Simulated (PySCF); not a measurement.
# C₂H₅GaS₂: NMR shifts at several levels of theory

Aim: compute the NMR shifts of C₂H₅GaS₂ (`C1C[S][GaH][S]1`) at several levels, and see how far they spread and what each costs.

The runs use PySCF 2.14.0, with density-fitted response routines of our own; the level of theory stands in each step. All values are computed, except where a source is named. Atoms are numbered from 0 throughout.

1 further run of the same task is left out (for a known fault of the program).

### 1 The starting structure

10 atoms, charge 0, multiplicity 1; geometry from: GFN2-xTB. The atoms were then displaced at random by about 0.01 Å, so the start is not that level's minimum.

Bonds of the start (Å): C0–C1 1.54, C1–S2 1.84, S2–Ga3 2.28, Ga3–S4 2.27, S4–C0 1.82, C0–H5 1.09, C0–H6 1.09, C1–H7 1.08, C1–H8 1.12, Ga3–H9 1.54.

### 2 Optimising the geometry at PBE0-D3(BJ)/def2-SVP

Job settings and geometry (Å):

```
{"job": {"xc": "PBE0", "basis": "def2-SVP", "d3": "d3bj", "grid": 1, "shake": 0.01, "kind": "geom"}, "charge": 0, "multiplicity": 1}
C     -0.743740    -0.851990    -0.168930
C     -0.896210     0.682560    -0.243570
S      0.477920     1.507940    -1.151640
Ga     2.024450     0.170420    -0.145680
S      0.696640    -1.415380     0.783970
H     -0.710670    -1.253400    -1.176750
H     -1.621490    -1.239390     0.344300
H     -1.774260     0.953220    -0.804490
H     -0.955760     1.124050     0.779080
H      3.553550     0.301040    -0.090170
```

Command:

```bash
$ OMP_NUM_THREADS=1 python probes_run.py task.json out
```

The driver reads the jobs from task.json and runs them one after another.

What it wrote:

```text
step   0  E = -2799.35755275  max force = 0.025030
step   1  E = -2799.36111731  max force = 0.005813
step   2  E = -2799.36216067  max force = 0.002252
step   3  E = -2799.36225861  max force = 0.000562
step   4  E = -2799.36228748  max force = 0.000395
step   5  E = -2799.36230390  max force = 0.000557
step   6  E = -2799.36230950  max force = 0.000387
optimisation converged
```

It took 68 s on 1 thread of Arm Neoverse N1, shared host; peak memory 0.52 GiB.

Relaxation path:

```csv
step,energy from step 0 (eV),largest force component (eV/Å)
0,0.0000,1.2871
1,-0.0970,0.2989
2,-0.1254,0.1158
3,-0.1281,0.0289
4,-0.1288,0.0203
5,-0.1293,0.0286
6,-0.1294,0.0199
```

Close pairs (by a distance rule), those that changed most:

```
  bond  before (Å)  after (Å)  change (Å)
S2–Ga3       2.279      2.200      -0.079
Ga3–S4       2.268      2.201      -0.067
 C0–C1       1.544      1.516      -0.028
 C1–H7       1.077      1.101      +0.025
 C0–S4       1.817      1.838      +0.021
 C0–H5       1.085      1.101      +0.016
 C1–H8       1.115      1.101      -0.015
Ga3–H9       1.536      1.549      +0.013
```

The next job starts from the end point, and lists it.

```
                         at the end point                value
  point group (found at 0.08 Å tolerance)                   C2
rotational constants (GHz, main isotopes)  2.563, 2.424, 1.290
                        dipole moment (D)                 0.87
```

### 3 Nuclear shieldings: PBE0/pcSseg-2

Job settings and geometry (Å):

```
{"job": {"kind": "nmr", "xc": "PBE0", "basis": "pcSseg-2", "pop": false}, "charge": 0, "multiplicity": 1}
C     -0.775616    -0.754595    -0.480442
C     -0.875778     0.644211     0.095155
S      0.538329     1.736506    -0.335082
Ga     2.027694     0.125257    -0.173632
S      0.750642    -1.658286     0.000492
H     -0.831758    -0.723972    -1.579898
H     -1.617835    -1.363215    -0.115792
H     -1.774775     1.140918    -0.302572
H     -0.965027     0.606837     1.191746
H      3.573575     0.226140    -0.174992
```

Level: GIAO PBE0/pcSseg-2 NMR shielding, non-relativistic, gas phase.

What it wrote:

```text
coarse grid: 42768 points
cycle   1  E = -2799.9171676578  dE = -6.609e-02  |g| = 1.152e+00  |ddm| = 2.448e+00
cycle   2  E = -2799.7983435768  dE =  1.188e-01  |g| = 1.621e+00  |ddm| = 1.038e+00
cycle   3  E = -2800.0116607350  dE = -2.133e-01  |g| = 1.104e-01  |ddm| = 6.710e-01
cycle   4  E = -2800.0129899034  dE = -1.329e-03  |g| = 4.058e-02  |ddm| = 1.464e-01
cycle   5  E = -2800.0134492174  dE = -4.593e-04  |g| = 8.234e-03  |ddm| = 5.796e-02
cycle   6  E = -2800.0134631291  dE = -1.391e-05  |g| = 3.450e-03  |ddm| = 7.871e-03
cycle   7  E = -2800.0134659535  dE = -2.824e-06  |g| = 8.989e-04  |ddm| = 3.384e-03
final grid: 86064 points
cycle   8  E = -2800.0134986472  dE =  1.046e-07  |g| = 1.300e-03  |ddm| = 3.064e-03
cycle   9  E = -2800.0134981252  dE =  5.220e-07  |g| = 2.057e-03  |ddm| = 2.928e-03
cycle  10  E = -2800.0134990307  dE = -9.055e-07  |g| = 1.198e-04  |ddm| = 1.640e-03
cycle  11  E = -2800.0134990330  dE = -2.345e-09  |g| = 1.419e-05  |ddm| = 1.114e-04
cycle  12  E = -2800.0134990330  dE = -4.184e-11  |g| = 2.503e-06  |ddm| = 1.991e-05
converged SCF energy = -2800.0134990330

GIAO shielding tensors (ppm)
atom      isotropic    diamagn.    paramagn.     s11        s22        s33       span
  0 C      142.563     241.906     -99.343    107.973    153.114    166.602     58.629
  1 C      142.751     242.588     -99.837    108.624    153.319    166.311     57.687
  2 S      523.152    1056.329    -533.177    422.764    512.729    633.963    211.199
  3 Ga    1194.249    2642.798   -1448.549   1108.798   1232.652   1241.297    132.499
  4 S      527.083    1056.345    -529.262    425.760    520.540    634.950    209.189
  5 H       28.586      29.238      -0.653     22.209     26.717     36.831     14.622
  6 H       27.884      28.748      -0.864     21.031     26.650     35.971     14.941
  7 H       27.877      28.771      -0.894     21.057     26.646     35.927     14.870
  8 H       28.583      29.731      -1.148     22.196     26.719     36.834     14.638
  9 H       24.690      28.384      -3.694     18.203     19.114     36.753     18.550
```

It took 68 s on 1 thread of Arm Neoverse N1, shared host; peak memory 1.2 GiB.

Shifts follow as δ = σ(reference) − σ, with reference shieldings (ppm) from runs at the same level and on the same kind of geometry: 1H TMS 31.25, 13C TMS 184.1, 33S CS2 503, 71Ga GaH4- 1718. The references are single molecules in the gas phase. Shifts against hydride references such as AlH4− lie on their own scale. Atoms listed in one row are averaged.

| atoms | environment | σ (ppm) | δ (ppm) |
| --- | --- | --- | --- |
| C0, C1 | sp3 CH2 bonded to S | 142.7 | 41.5 |
| H9 | hydrogen on a Ga bonded to 2 S, in a 5-membered ring | 24.69 | 6.56 |
| H5, H6, H7, H8 | hydrogen on an sp3 CH2 bonded to S | 28.23 | 3.01 |
| S2, S4 | sulfur bonded to C, Ga, in a 5-membered ring | 525 | -22 |
| Ga3 | Ga bonded to 2 S, H, in a 5-membered ring | 1194 | 523 |

Ring of atoms C0, C1, S2, Ga3, S4: NICS(0) -8.2, NICS(1) -4.6, NICS(1)zz -2.7 ppm (means of both faces). The ring holds saturated atoms, so no π current runs round it: these values come from its σ bonds, any local π bonds and neighbouring rings, and say nothing of aromaticity.

### 4 Shielding tensors: mPW1PW91/pcSseg-2

Same as in step 3 but for these lines:

```diff
@@ -1,2 +1,2 @@
-{"job": {"kind": "nmr", "xc": "PBE0", "basis": "pcSseg-2", "pop": false}, "charge": 0, "multiplicity": 1}
+{"job": {"kind": "nmr", "xc": "mPW1PW91", "basis": "pcSseg-2", "pop": false}, "charge": 0, "multiplicity": 1}
 C     -0.775616    -0.754595    -0.480442
```

Level: GIAO mPW1PW91/pcSseg-2 NMR shielding, non-relativistic, gas phase.

What it wrote:

```text
coarse grid: 42768 points
cycle   1  E = -2800.7256849065  dE = -6.454e-02  |g| = 1.137e+00  |ddm| = 2.441e+00
cycle   2  E = -2800.6078329979  dE =  1.179e-01  |g| = 1.604e+00  |ddm| = 1.044e+00
cycle   3  E = -2800.8193227691  dE = -2.115e-01  |g| = 1.096e-01  |ddm| = 6.716e-01
cycle   4  E = -2800.8206453565  dE = -1.323e-03  |g| = 4.033e-02  |ddm| = 1.454e-01
cycle   5  E = -2800.8210956234  dE = -4.503e-04  |g| = 8.085e-03  |ddm| = 5.714e-02
cycle   6  E = -2800.8211089074  dE = -1.328e-05  |g| = 3.399e-03  |ddm| = 7.696e-03
cycle   7  E = -2800.8211116441  dE = -2.737e-06  |g| = 9.163e-04  |ddm| = 3.316e-03
final grid: 86064 points
cycle   8  E = -2800.8211274792  dE =  1.102e-07  |g| = 1.328e-03  |ddm| = 3.191e-03
cycle   9  E = -2800.8211269330  dE =  5.463e-07  |g| = 2.094e-03  |ddm| = 2.998e-03
cycle  10  E = -2800.8211278825  dE = -9.495e-07  |g| = 1.226e-04  |ddm| = 1.678e-03
cycle  11  E = -2800.8211278849  dE = -2.437e-09  |g| = 1.454e-05  |ddm| = 1.117e-04
cycle  12  E = -2800.8211278850  dE = -3.820e-11  |g| = 2.600e-06  |ddm| = 1.988e-05
converged SCF energy = -2800.8211278850

GIAO shielding tensors (ppm)
atom      isotropic    diamagn.    paramagn.     s11        s22        s33       span
  0 C      141.808     242.120    -100.311    107.147    152.578    165.700     58.553
  1 C      141.996     242.807    -100.811    107.794    152.781    165.412     57.618
  2 S      518.790    1056.577    -537.787    417.864    509.038    629.467    211.603
  3 Ga    1187.167    2643.141   -1455.974   1101.938   1223.254   1236.309    134.371
  4 S      522.709    1056.593    -533.884    420.818    516.879    630.431    209.613
  5 H       28.638      29.258      -0.620     22.313     26.773     36.829     14.516
  6 H       27.953      28.766      -0.813     21.135     26.720     36.004     14.868
  7 H       27.945      28.786      -0.841     21.161     26.716     35.960     14.799
  8 H       28.635      29.758      -1.122     22.299     26.775     36.832     14.533
  9 H       24.736      28.411      -3.675     18.247     19.174     36.789     18.542
```

It took 67 s on 1 thread of Arm Neoverse N1, shared host; peak memory 1.3 GiB.

This run: δ C0 41.6, S2 -21, Ga3 524, H9 6.56, H5 3.00 ppm (means over like atoms).

### 5 Shielding tensors: WP04/pcSseg-2

Same as in step 4 but for these lines:

```diff
@@ -1,2 +1,2 @@
-{"job": {"kind": "nmr", "xc": "mPW1PW91", "basis": "pcSseg-2", "pop": false}, "charge": 0, "multiplicity": 1}
+{"job": {"kind": "nmr", "xc": "WP04", "basis": "pcSseg-2", "pop": false}, "charge": 0, "multiplicity": 1}
 C     -0.775616    -0.754595    -0.480442
```

Level: GIAO WP04/pcSseg-2 NMR shielding, non-relativistic, gas phase.

What it wrote:

```text
coarse grid: 42768 points
cycle   1  E = -2820.9507892488  dE = -1.274e-01  |g| = 6.876e-01  |ddm| = 2.437e+00
cycle   2  E = -2820.8160827031  dE =  1.347e-01  |g| = 9.933e-01  |ddm| = 1.381e+00
cycle   3  E = -2821.0380275465  dE = -2.219e-01  |g| = 2.004e-01  |ddm| = 9.279e-01
cycle   4  E = -2821.0441901082  dE = -6.163e-03  |g| = 6.406e-02  |ddm| = 1.887e-01
cycle   5  E = -2821.0447706788  dE = -5.806e-04  |g| = 1.536e-02  |ddm| = 5.632e-02
cycle   6  E = -2821.0448373507  dE = -6.667e-05  |g| = 3.571e-03  |ddm| = 1.656e-02
cycle   7  E = -2821.0448393461  dE = -1.995e-06  |g| = 1.625e-03  |ddm| = 3.643e-03
final grid: 86064 points
cycle   8  E = -2821.0448505189  dE =  1.028e-06  |g| = 2.853e-03  |ddm| = 5.213e-03
cycle   9  E = -2821.0448465094  dE =  4.010e-06  |g| = 5.150e-03  |ddm| = 6.291e-03
cycle  10  E = -2821.0448523701  dE = -5.861e-06  |g| = 2.091e-04  |ddm| = 3.867e-03
cycle  11  E = -2821.0448523811  dE = -1.102e-08  |g| = 3.158e-05  |ddm| = 2.455e-04
cycle  12  E = -2821.0448523813  dE = -1.992e-10  |g| = 1.226e-05  |ddm| = 3.810e-05
converged SCF energy = -2821.0448523813

GIAO shielding tensors (ppm)
atom      isotropic    diamagn.    paramagn.     s11        s22        s33       span
  0 C      127.395     241.889    -114.494     91.647    141.114    149.425     57.779
  1 C      127.555     242.605    -115.049     92.204    141.260    149.202     56.998
  2 S      477.763    1060.696    -582.933    397.463    455.497    580.329    182.867
  3 Ga    1196.754    2648.663   -1451.909   1121.611   1230.823   1237.828    116.216
  4 S      481.118    1060.738    -579.619    399.196    462.042    582.116    182.920
  5 H       29.015      29.838      -0.823     23.160     27.269     36.617     13.457
  6 H       28.451      29.251      -0.800     22.112     27.276     35.964     13.852
  7 H       28.444      29.230      -0.787     22.131     27.272     35.928     13.796
  8 H       29.010      30.536      -1.526     23.143     27.271     36.614     13.472
  9 H       25.671      29.172      -3.501     19.269     20.210     37.533     18.264
```

It took 67 s on 1 thread of Arm Neoverse N1, shared host; peak memory 1.3 GiB.

In short: δ C0 44.6, S2 -11, Ga3 470, H9 5.94, H5 2.88 ppm (means over like atoms).

### 6 Nuclear shieldings: B97-2/pcSseg-2

Same as in step 5 but for these lines:

```diff
@@ -1,2 +1,2 @@
-{"job": {"kind": "nmr", "xc": "WP04", "basis": "pcSseg-2", "pop": false}, "charge": 0, "multiplicity": 1}
+{"job": {"kind": "nmr", "xc": "B97-2", "basis": "pcSseg-2", "pop": false}, "charge": 0, "multiplicity": 1}
 C     -0.775616    -0.754595    -0.480442
```

Level: GIAO B97-2/pcSseg-2 NMR shielding, non-relativistic, gas phase.

What it wrote:

```text
coarse grid: 42768 points
cycle   1  E = -2801.0789305510  dE = -9.180e-02  |g| = 9.946e-01  |ddm| = 2.441e+00
cycle   2  E = -2800.9714731875  dE =  1.075e-01  |g| = 1.421e+00  |ddm| = 1.041e+00
cycle   3  E = -2801.1579508503  dE = -1.865e-01  |g| = 1.188e-01  |ddm| = 6.756e-01
cycle   4  E = -2801.1595415951  dE = -1.591e-03  |g| = 4.252e-02  |ddm| = 1.528e-01
cycle   5  E = -2801.1600331757  dE = -4.916e-04  |g| = 8.591e-03  |ddm| = 5.925e-02
cycle   6  E = -2801.1600483232  dE = -1.515e-05  |g| = 3.532e-03  |ddm| = 7.845e-03
cycle   7  E = -2801.1600512678  dE = -2.945e-06  |g| = 1.006e-03  |ddm| = 3.480e-03
final grid: 86064 points
cycle   8  E = -2801.1600641202  dE =  1.702e-07  |g| = 1.511e-03  |ddm| = 3.431e-03
cycle   9  E = -2801.1600633462  dE =  7.740e-07  |g| = 2.443e-03  |ddm| = 3.455e-03
cycle  10  E = -2801.1600646413  dE = -1.295e-06  |g| = 1.445e-04  |ddm| = 1.967e-03
cycle  11  E = -2801.1600646451  dE = -3.833e-09  |g| = 1.566e-05  |ddm| = 1.388e-04
cycle  12  E = -2801.1600646451  dE = -4.638e-11  |g| = 3.419e-06  |ddm| = 2.574e-05
converged SCF energy = -2801.1600646451

GIAO shielding tensors (ppm)
atom      isotropic    diamagn.    paramagn.     s11        s22        s33       span
  0 C      141.546     242.228    -100.682    107.373    152.542    164.723     57.350
  1 C      141.727     242.924    -101.197    108.001    152.729    164.451     56.450
  2 S      525.483    1056.953    -531.470    429.609    513.161    633.678    204.069
  3 Ga    1200.881    2643.917   -1443.036   1119.028   1240.296   1243.320    124.292
  4 S      529.253    1056.981    -527.728    432.334    520.700    634.726    202.392
  5 H       28.689      29.333      -0.644     22.387     26.841     36.839     14.453
  6 H       27.996      28.774      -0.778     21.232     26.790     35.965     14.733
  7 H       27.989      28.775      -0.786     21.258     26.786     35.923     14.665
  8 H       28.686      29.906      -1.220     22.373     26.844     36.841     14.468
  9 H       24.867      28.570      -3.703     18.401     19.320     36.879     18.478
```

Wall time 67 s (1 thread of Arm Neoverse N1, shared host); peak memory 1.3 GiB.

Key values: δ C0 41.8, S2 -20, Ga3 512, H9 6.49, H5 3.02 ppm (means over like atoms).

### 7 Nuclear shieldings: BHandHLYP/pcSseg-2

Same as in step 6 but for these lines:

```diff
@@ -1,2 +1,2 @@
-{"job": {"kind": "nmr", "xc": "B97-2", "basis": "pcSseg-2", "pop": false}, "charge": 0, "multiplicity": 1}
+{"job": {"kind": "nmr", "xc": "BHandHLYP", "basis": "pcSseg-2", "pop": false}, "charge": 0, "multiplicity": 1}
 C     -0.775616    -0.754595    -0.480442
```

Method: GIAO BHandHLYP/pcSseg-2 NMR shielding, non-relativistic, gas phase.

What it wrote:

```text
coarse grid: 42768 points
cycle   1  E = -2800.4669003492  dE =  1.214e-02  |g| = 9.373e-01  |ddm| = 2.384e+00
cycle   2  E = -2800.4510107287  dE =  1.589e-02  |g| = 1.100e+00  |ddm| = 8.266e-01
cycle   3  E = -2800.5448010762  dE = -9.379e-02  |g| = 7.245e-02  |ddm| = 4.177e-01
cycle   4  E = -2800.5452849538  dE = -4.839e-04  |g| = 2.385e-02  |ddm| = 7.177e-02
cycle   5  E = -2800.5454311998  dE = -1.462e-04  |g| = 6.274e-03  |ddm| = 2.775e-02
cycle   6  E = -2800.5454404660  dE = -9.266e-06  |g| = 2.153e-03  |ddm| = 8.407e-03
final grid: 86064 points
cycle   7  E = -2800.5454501268  dE = -2.391e-08  |g| = 2.484e-03  |ddm| = 3.797e-03
cycle   8  E = -2800.5454495783  dE =  5.485e-07  |g| = 3.018e-03  |ddm| = 3.941e-03
cycle   9  E = -2800.5454515149  dE = -1.937e-06  |g| = 1.485e-04  |ddm| = 2.110e-03
cycle  10  E = -2800.5454515180  dE = -3.091e-09  |g| = 4.308e-05  |ddm| = 1.372e-04
cycle  11  E = -2800.5454515184  dE = -4.757e-10  |g| = 2.083e-05  |ddm| = 7.045e-05
converged SCF energy = -2800.5454515184

GIAO shielding tensors (ppm)
atom      isotropic    diamagn.    paramagn.     s11        s22        s33       span
  0 C      144.482     239.205     -94.722    112.800    153.476    167.170     54.371
  1 C      144.659     239.904     -95.245    113.376    153.670    166.931     53.555
  2 S      541.362    1056.515    -515.153    456.286    512.954    654.848    198.562
  3 Ga    1246.012    2642.434   -1396.422   1158.793   1287.274   1291.969    133.176
  4 S      545.078    1056.532    -511.453    458.861    519.682    656.692    197.831
  5 H       28.921      29.493      -0.572     22.634     27.043     37.085     14.451
  6 H       28.274      29.048      -0.774     21.450     26.958     36.414     14.964
  7 H       28.267      29.071      -0.804     21.470     26.954     36.377     14.907
  8 H       28.914      29.952      -1.038     22.616     27.042     37.085     14.469
  9 H       25.203      28.429      -3.226     18.720     19.540     37.348     18.628
```

Run time: 66 s. Hardware: 1 thread of Arm Neoverse N1, shared host; peak memory 1.3 GiB.

Key values: δ C0 39.7, S2 -43, Ga3 500, H9 6.25, H5 2.85 ppm (means over like atoms).

### 8 Shielding tensors: CAM-B3LYP/pcSseg-2

Same as in step 7 but for these lines:

```diff
@@ -1,2 +1,2 @@
-{"job": {"kind": "nmr", "xc": "BHandHLYP", "basis": "pcSseg-2", "pop": false}, "charge": 0, "multiplicity": 1}
+{"job": {"kind": "nmr", "xc": "CAM-B3LYP", "basis": "pcSseg-2", "pop": false}, "charge": 0, "multiplicity": 1}
 C     -0.775616    -0.754595    -0.480442
```

Method: GIAO CAM-B3LYP/pcSseg-2 NMR shielding, non-relativistic, gas phase.

What it wrote:

```text
coarse grid: 42768 points
cycle   1  E = -2800.6305257926  dE =  1.090e-02  |g| = 1.161e+00  |ddm| = 2.388e+00
cycle   2  E = -2800.5720194886  dE =  5.851e-02  |g| = 1.513e+00  |ddm| = 9.551e-01
cycle   3  E = -2800.7346749108  dE = -1.627e-01  |g| = 8.766e-02  |ddm| = 5.017e-01
cycle   4  E = -2800.7352882092  dE = -6.133e-04  |g| = 3.109e-02  |ddm| = 8.324e-02
cycle   5  E = -2800.7355186942  dE = -2.305e-04  |g| = 7.309e-03  |ddm| = 3.261e-02
cycle   6  E = -2800.7355313479  dE = -1.265e-05  |g| = 2.876e-03  |ddm| = 1.031e-02
cycle   7  E = -2800.7355335886  dE = -2.241e-06  |g| = 1.086e-03  |ddm| = 3.663e-03
final grid: 86064 points
cycle   8  E = -2800.7355495460  dE = -3.226e-08  |g| = 1.216e-03  |ddm| = 2.560e-03
cycle   9  E = -2800.7355493646  dE =  1.813e-07  |g| = 1.509e-03  |ddm| = 2.070e-03
cycle  10  E = -2800.7355499220  dE = -5.574e-07  |g| = 3.964e-05  |ddm| = 1.129e-03
cycle  11  E = -2800.7355499225  dE = -5.457e-10  |g| = 1.982e-05  |ddm| = 7.423e-05
converged SCF energy = -2800.7355499225

GIAO shielding tensors (ppm)
atom      isotropic    diamagn.    paramagn.     s11        s22        s33       span
  0 C      142.083     238.942     -96.858    109.093    151.196    165.961     56.868
  1 C      142.269     239.671     -97.402    109.701    151.402    165.704     56.003
  2 S      508.090    1056.539    -548.449    408.306    488.853    627.112    218.806
  3 Ga    1151.391    2642.433   -1491.042   1051.637   1175.173   1227.362    175.724
  4 S      512.044    1056.540    -544.496    411.434    496.202    628.496    217.062
  5 H       28.779      29.567      -0.788     22.477     27.000     36.860     14.383
  6 H       28.125      29.238      -1.113     21.379     26.898     36.097     14.718
  7 H       28.117      29.299      -1.183     21.400     26.894     36.056     14.656
  8 H       28.774      29.946      -1.172     22.462     27.001     36.860     14.398
  9 H       24.799      28.143      -3.343     18.307     19.264     36.826     18.519
```

Wall time 93 s (1 thread of Arm Neoverse N1, shared host); peak memory 1.5 GiB.

In short: δ C0 40.4, S2 -15, Ga3 555, H9 6.54, H5 2.89 ppm (means over like atoms).

### 9 Nuclear shieldings: wB97X-D/pcSseg-2

Same as in step 8 but for these lines:

```diff
@@ -1,2 +1,2 @@
-{"job": {"kind": "nmr", "xc": "CAM-B3LYP", "basis": "pcSseg-2", "pop": false}, "charge": 0, "multiplicity": 1}
+{"job": {"kind": "nmr", "xc": "wB97X-D", "basis": "pcSseg-2", "pop": false}, "charge": 0, "multiplicity": 1}
 C     -0.775616    -0.754595    -0.480442
```

Level: GIAO wB97X-D/pcSseg-2 NMR shielding, non-relativistic, gas phase.

What it wrote:

```text
coarse grid: 42768 points
cycle   1  E = -2800.5678346539  dE =  1.742e-02  |g| = 1.107e+00  |ddm| = 2.383e+00
cycle   2  E = -2800.5385756748  dE =  2.926e-02  |g| = 1.372e+00  |ddm| = 9.224e-01
cycle   3  E = -2800.6721813571  dE = -1.336e-01  |g| = 9.242e-02  |ddm| = 4.453e-01
cycle   4  E = -2800.6729769308  dE = -7.956e-04  |g| = 3.455e-02  |ddm| = 9.101e-02
cycle   5  E = -2800.6732626431  dE = -2.857e-04  |g| = 7.991e-03  |ddm| = 3.500e-02
cycle   6  E = -2800.6732848492  dE = -2.221e-05  |g| = 3.440e-03  |ddm| = 1.555e-02
cycle   7  E = -2800.6732885654  dE = -3.716e-06  |g| = 1.055e-03  |ddm| = 5.037e-03
final grid: 86064 points
cycle   8  E = -2800.6731934414  dE = -3.922e-06  |g| = 1.278e-03  |ddm| = 5.119e-03
cycle   9  E = -2800.6731934984  dE = -5.697e-08  |g| = 1.319e-03  |ddm| = 1.920e-03
cycle  10  E = -2800.6731937867  dE = -2.883e-07  |g| = 2.105e-04  |ddm| = 8.050e-04
cycle  11  E = -2800.6731937919  dE = -5.177e-09  |g| = 9.479e-05  |ddm| = 1.831e-04
cycle  12  E = -2800.6731937937  dE = -1.853e-09  |g| = 2.612e-05  |ddm| = 1.291e-04
cycle  13  E = -2800.6731937940  dE = -2.665e-10  |g| = 8.306e-06  |ddm| = 5.361e-05
converged SCF energy = -2800.6731937940

GIAO shielding tensors (ppm)
atom      isotropic    diamagn.    paramagn.     s11        s22        s33       span
  0 C      144.036     241.634     -97.598    110.886    153.624    167.598     56.712
  1 C      144.218     242.401     -98.183    111.473    153.823    167.357     55.884
  2 S      525.139    1056.739    -531.601    429.090    508.881    637.445    208.355
  3 Ga    1169.703    2643.056   -1473.353   1071.005   1198.890   1239.213    168.207
  4 S      529.221    1056.745    -527.524    432.187    516.478    638.997    206.810
  5 H       28.796      29.443      -0.647     22.526     26.953     36.909     14.383
  6 H       28.169      28.934      -0.765     21.376     26.881     36.250     14.873
  7 H       28.164      28.971      -0.807     21.400     26.879     36.212     14.812
  8 H       28.792      29.946      -1.154     22.510     26.954     36.911     14.401
  9 H       24.848      28.301      -3.453     18.366     19.270     36.908     18.541
```

Wall time 94 s (1 thread of Arm Neoverse N1, shared host); peak memory 1.4 GiB.

In short: δ C0 40.3, S2 -27, Ga3 542, H9 6.51, H5 2.88 ppm (means over like atoms).

[end of part 1 of 2]
